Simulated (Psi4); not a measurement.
# CH6SeSn (SMILES C[Se][SnH3]): a chain of runs, part 3 of 3

Psi4 1.11. The steps go on from the part before.

**5. A single-point energy at MP2/def2-QZVPP (density fitting, core potential, density fitting for correlation) (run 10)**

calc.inp reads:

```
memory 5500 mb

molecule geom {
  0 1
  C     -0.714049     1.140144    -1.071636
  Se    -0.512955    -0.803856    -1.214320
  Sn     0.714940    -1.145572     0.961326
  H     -1.306486     1.402223    -0.197219
  H      0.259412     1.625265    -1.034448
  H     -1.239934     1.457023    -1.970942
  H      2.153921    -0.223974     0.944397
  H      1.052469    -2.809495     1.084902
  H     -0.267218    -0.620694     2.257551
  symmetry c1
}

set {
  basis           def2-QZVPP
  reference       rhf
  scf_type        df
  num_frozen_docc 14
}

E, wfn = energy("mp2", return_wfn=True)
print_variables()
```

Launch:

```console
psi4 calc.inp calc.out -n 2
```

calc.out (excerpt; [...] marks lines left out):

```text
[...]
    !!!  WARNING: ECP capability is in beta. Please check occupations closely.  !!!
[...]
  Running in c1 symmetry.
[...]
  Nuclear repulsion =  313.165253128586926
[...]
  Multiplicity = 1
[...]
  Nalpha       = 34
  Nbeta        = 34
[...]
    Number of basis functions: 408
[...]
   @DF-RHF iter   1: -2653.86938214502152   -3.87243e+00   6.08821e-03 DIIS/ADIIS
[...]
   @DF-RHF iter  11: -2654.62655112789844   -2.27374e-10   8.70370e-09 DIIS
[...]
  @DF-RHF Final Energy: -2654.62655112789844
   => Energetics <=
    Nuclear Repulsion Energy =            313.1652531285869259
    One-Electron Energy =               -4400.5410754404811087
    Two-Electron Energy =                1432.7492711839956883
    Total Energy =                      -2654.6265511278988924
[...]
```

Wall time 21 s (2 threads of Intel Xeon Platinum 8259CL at 2.50GHz (Skylake/Cascade Lake), shared host); peak memory 1.8 GiB.

**6. All runs side by side**

```tsv
run	level	geom maxiter	max force g convergence	energy (Eh)	dipole moment (D)	HOMO energy (eV)	LUMO energy (eV)	wall time
1	PBE-D4/def2-SVP (density fitting, core potential)	60	0.0005	-2656.809194	1.27	-5.18	-1.39	42 s
2	PBE0-D4/def2-TZVP (density fitting, core potential)	50	0.0002	-2657.259389	1.40	-6.46	-0.63	59 s
3	PBE0-D4/def2-TZVP (density fitting, core potential)	–	–	-2657.259389	1.40	–	–	12 min
4	PBE-D4/def2-TZVPP (density fitting, core potential)	–	–	-2657.161886	1.30	-5.33	-1.43	24 s
5	r2SCAN-D4/def2-TZVPP (density fitting, core potential)	–	–	-2657.629352	1.42	-5.58	-1.15	70 s
6	B3LYP-D4/def2-TZVPP (density fitting, core potential)	–	–	-2657.714446	1.32	-6.24	-0.89	24 s
7	PBE0-D4/def2-TZVPP (density fitting, core potential)	–	–	-2657.260950	1.39	-6.46	-0.63	23 s
8	wB97M-V/def2-TZVPP (density fitting, core potential)	–	–	-2657.364542	1.36	-8.66	0.92	77 s
9	CCSD(T)/def2-TZVPP (density fitting, core potential, density fitting for correlation)	–	–	-2655.419574	–	-8.99	2.11	10 min
10	MP2/def2-QZVPP (density fitting, core potential, density fitting for correlation)	–	–	-2655.943711	–	-9.01	1.78	21 s
```

**7. Results**

This closing draws on all 3 parts.

```
                                                            quantity           value
                                run 10, MP2/def2-QZVPP: total energy  -2655.94371 Eh
         run 10, MP2/def2-QZVPP: HOMO energy (Hartree–Fock orbitals)        -9.01 eV
         run 10, MP2/def2-QZVPP: LUMO energy (Hartree–Fock orbitals)         1.78 eV
       run 10, MP2/def2-QZVPP: HOMO–LUMO gap (Hartree–Fock orbitals)        10.79 eV
run 10, MP2/def2-QZVPP: correlation energy (14 core orbitals frozen)     -1317.2 mEh
```

What this shows: Over runs 3, 4, 5, 6, 7, 8 the dipole moment (its size) runs from 1.30 D (PBE-D4/def2-TZVPP) to 1.42 D (r2SCAN-D4/def2-TZVPP). Over runs 4, 5, 6, 7, 8 the HOMO–LUMO gap runs from 3.90 eV (PBE-D4/def2-TZVPP) to 9.58 eV (wB97M-V/def2-TZVPP). Totals of different functionals can't be ranked against each other. All runs together took 28 min, the longest 12 min.
